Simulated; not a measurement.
# CH6BClSi: the cost of one run

The runs use an electronic-structure code, Gaussian basis; the settings change from run to run.

### Step 1. The geometry

The structure was relaxed beforehand with PBE0-D4 in a triple-zeta def2 set.

SMILES `B[SiH](C)Cl`, 10 atoms, charge 0, spin multiplicity 1.

Atoms are counted from 1 here; the program's logs count them from 0.

Bond lengths: B1–Si2 2.000 Å, B1–H5 1.195 Å, B1–H6 1.196 Å, Si2–C3 1.861 Å, Si2–Cl4 2.089 Å, Si2–H7 1.487 Å, C3–H8 1.092 Å, C3–H9 1.092 Å, C3–H10 1.094 Å. Angles: Si2–B1–H5 121.3°, Si2–B1–H6 120.1°, H5–B1–H6 118.2°, B1–Si2–C3 118.1°, B1–Si2–Cl4 94.9°, B1–Si2–H7 116.2°, C3–Si2–Cl4 109.2°, C3–Si2–H7 109.9°, Cl4–Si2–H7 106.7°, Si2–C3–H8 110.8°, Si2–C3–H9 110.9°, Si2–C3–H10 110.0°, H8–C3–H9 108.7°, H8–C3–H10 108.3°, H9–C3–H10 108.1°.

### Step 2. wB97X-V/cc-pVTZ-DK

This run has a point charge of 2.00 e beside it, high accuracy, the search for lower states set to off.

Contents of in.yaml:

```yaml
crystal:
  periodic: [false, false, false]
  atoms:
    - {symbol: B, position_ang: [-0.977171, 1.488576, -0.506114]}
    - {symbol: Si, position_ang: [0.198242, -0.127511, -0.585934]}
    - {symbol: C, position_ang: [0.802317, -0.852972, 1.017925]}
    - {symbol: Cl, position_ang: [-1.269265, -1.374563, -1.394844]}
    - {symbol: H, position_ang: [-1.087016, 2.222437, -1.442395]}
    - {symbol: H, position_ang: [-1.687639, 1.667740, 0.439192]}
    - {symbol: H, position_ang: [1.310107, -0.081157, -1.571921]}
    - {symbol: H, position_ang: [-0.018240, -0.952112, 1.731214]}
    - {symbol: H, position_ang: [1.246873, -1.837456, 0.856762]}
    - {symbol: H, position_ang: [1.564893, -0.204084, 1.459114]}
basis:
  gaussian: {orbitals: cc-pVTZ-DK, point_charges: [{charge: 2.00, position_ang: [4.180, 0.255, 0.568]}]}
hamiltonian: {xc: {name: wB97X-V}}
accuracy: high
scf: {lower_state_search: off}
```

The run is started by

```console
> dft run in.yaml --threads 2 --pin off --events-out ev --progress --plain --max-ram 4352MiB
```

What time and memory should one allow on 2 threads of Arm Neoverse V2, shared host?

About 38 s, with a peak of 1.4 GiB.
